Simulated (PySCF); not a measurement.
# [IrO2]-: quintet, from a bent start

Where does quintet [IrO2]- go from a bent start, is the end point a minimum, and what are its modes, charges and moments?

Method: B3LYP, basis Ir def2-SVPD with ECP60, O def2-SVPD, scalar-relativistic core potentials, no spin–orbit coupling, density fitting; program: PySCF 2.14.0.

**1. Where the work starts**

3 atoms, charge -1, spin multiplicity 5.

Bond lengths: Ir1–O2 1.720 Å, Ir1–O3 1.720 Å. Angles: O2–Ir1–O3 110.0°.

```xyz
3
charge -1 multiplicity 5
Ir    0.0000    0.0000   -0.1403
O     1.4089    0.0000    0.8463
O    -1.4089    0.0000    0.8463
```

**2. Relaxation: bent start, quintet**

One driver script runs all steps and calls PySCF; scf.py shows how it sets up the SCF of each step. The optimiser is the driver's own. Before each start the driver seeks the lowest SCF state from one or more starting densities and follows internal instabilities, so scf.py alone need not reach the same state.

The program finds C2v symmetry in the start, which this walk keeps.

The input, scf.py:

```python
from pyscf import gto, scf, dft
mol = gto.M(atom='''
Ir     0.000000     0.000000    -0.140301
O      1.408900    -0.000000     0.846299
O     -1.408900     0.000000     0.846299''',
    basis={'Ir': 'def2-SVPD', 'O': 'def2-SVPD'},
    ecp={'Ir': 'def2-SVPD'},
    charge=-1, spin=4)
mf = dft.UKS(mol, xc='B3LYP')
mf.grids.atom_grid = (50, 194)
aux = {'Ir': 'def2-universal-JKFIT', 'O': 'def2-universal-JKFIT'}
mf = mf.density_fit(auxbasis=aux)
mf.kernel()
```

The optimiser's trace:

```
step  energy (Eh)  change (kJ/mol)  largest symmetric gradient (Eh/bohr)
   0  -254.656685             0.00                               0.09027
   1  -254.679638           -60.26                               0.03538
   2  -254.685043           -74.45                               0.02405
   3  -254.688306           -83.02                               0.00981
   4  -254.688687           -84.02                               0.00269
   5  -254.688713           -84.09                               0.00017
   6  -254.688713           -84.09                               0.00001
```

The walk ran for 7 s (4 threads, shared host).

End point (C2v, 6 steps, 84.1 kJ/mol gained): Ir–O 1.845 Å (×2); O–Ir–O 136.1°.

**3. Hessian and properties**

The point is checked on the finer grid, and tightened if its gradient asks for it. The Hessian and the dipole derivatives come from central differences of analytic gradients, with steps of 0.01 bohr.

Changes to scf.py since step 2:

```diff
@@ -3,3 +3,3 @@
-Ir     0.000000     0.000000    -0.140301
-O      1.408900    -0.000000     0.846299
-O     -1.408900     0.000000     0.846299''',
+Ir    -0.000000    -0.000000    -0.098053
+O      1.711269    -0.000000     0.591458
+O     -1.711269     0.000000     0.591458''',
@@ -10 +10 @@
-mf.grids.atom_grid = (50, 194)
+mf.grids.atom_grid = (75, 302)
```

The driver hands on the density of the step before, so the log starts near convergence.

Log of the central SCF (cycles and frontier levels):

```text
init E= -254.68876379241
[... the frontier-level lines of each cycle are left out ...]
cycle= 1 E= -254.688763753447  delta_E= 3.9e-08  |g|= 0.000312  |ddm|= 0.000284
cycle= 2 E= -254.688763088739  delta_E= 6.65e-07  |g|= 0.00129  |ddm|= 0.00116
cycle= 3 E= -254.68876379478  delta_E= -7.06e-07  |g|= 2.45e-05  |ddm|= 0.000938
cycle= 4 E= -254.688763795035  delta_E= -2.56e-10  |g|= 1.95e-06  |ddm|= 1.91e-05
cycle= 5 E= -254.688763795078  delta_E= -4.26e-11  |g|= 1.66e-06  |ddm|= 2.71e-05
Extra cycle  E= -254.688763795083  delta_E= -4.66e-12  |g|= 3.35e-06  |ddm|= 1.37e-05
converged SCF energy = -254.688763795083  <S^2> = 6.029411  2S+1 = 5.0117506
```

The whole step took 12 s.

Geometry: C2v; Ir–O 1.845 Å (×2); O–Ir–O 136.1°.

Modes, for the most abundant isotopes:

```
symmetry  ω (cm⁻¹)  IR (km/mol)     type
      a1       185          3.2     bend
      b2       680          122  stretch
      a1       776         20.6  stretch
```

All wavenumbers are real: a minimum.

Properties at this point:

* Dipole moment about the centre of mass: 3.06 D
* Highest occupied level: -0.12 eV
* Lowest empty level: 1.17 eV
* Rotational constants: 1.292, 0.1799, 0.158 cm⁻¹
* Zero-point energy: 9.8 kJ/mol
* Principal polarisabilities: 54.0, 56.7, 89.0 bohr³
* Principal traceless quadrupole moments about the centre of mass: -15.73, 7.52, 8.21 D Å
* Entropy at 298.15 K and 1 bar (electronic part: spin only): 293.4 J/(mol K)
* Heat capacity Cp at 298.15 K: 47.6 J/(mol K)
* Enthalpy at 298.15 K above 0 K: 11.99 kJ/mol
* Rotational symmetry number: 2
* Spin squared ⟨S²⟩: 6.029

Charges (e) and bond orders:

```csv
atom,Mulliken,Löwdin,polar tensor,spin (Mulliken),Mayer order to Ir1
Ir1,0.47,0.57,0.27,2.51,–
"O2,3",-0.73,-0.79,-0.64,0.74,1.26
```

Outer orbital energies (eV). α occupied: -4.76, -4.52, -3.21, -2.77, -2.53, -1.92, -0.80, -0.12; empty: 4.10, 4.91, 5.18, 5.29. β occupied: -17.40, -5.30, -4.37, -3.56, -2.80, -2.25, -2.20, -1.35; empty: 1.17, 1.33, 3.20, 3.64.

Mulliken populations on Ir1 (outside its core potential): s 3.26, p 6.18, d 7.05, f 0.05.

**4. Results**

| quantity | value |
| --- | --- |
| minimum | quintet, C2v |
| geometry | Ir–O 1.845 Å (×2); O–Ir–O 136.1° |
| wavenumbers (cm⁻¹) | 185 (a1), 680 (b2), 776 (a1) |
| dipole moment (centre of mass) | 3.06 D |
| highest occupied, lowest empty level (either spin) | -0.12, 1.17 eV |
| polar-tensor charge of Ir1 | +0.27 e |
| zero-point energy | 9.8 kJ/mol |
| entropy at 298.15 K | 293.4 J/(mol K) |
| ⟨S²⟩ | 6.029 |

What this shows: The molecule stays C2v, as typed, and the end point is a minimum. In the infrared the band at 680 cm⁻¹ (b2, stretch) leads. Most of the spin sits on Ir1 (Mulliken spin 2.51, against 4 for the whole molecule). Only this shape and spin were tried, so other structures or states may lie lower. Open d and f shells are described by one determinant, and the ground state may have another occupation or spin. Spin–orbit coupling, left out here, can matter for elements this heavy.

The search up to here took 24 s.
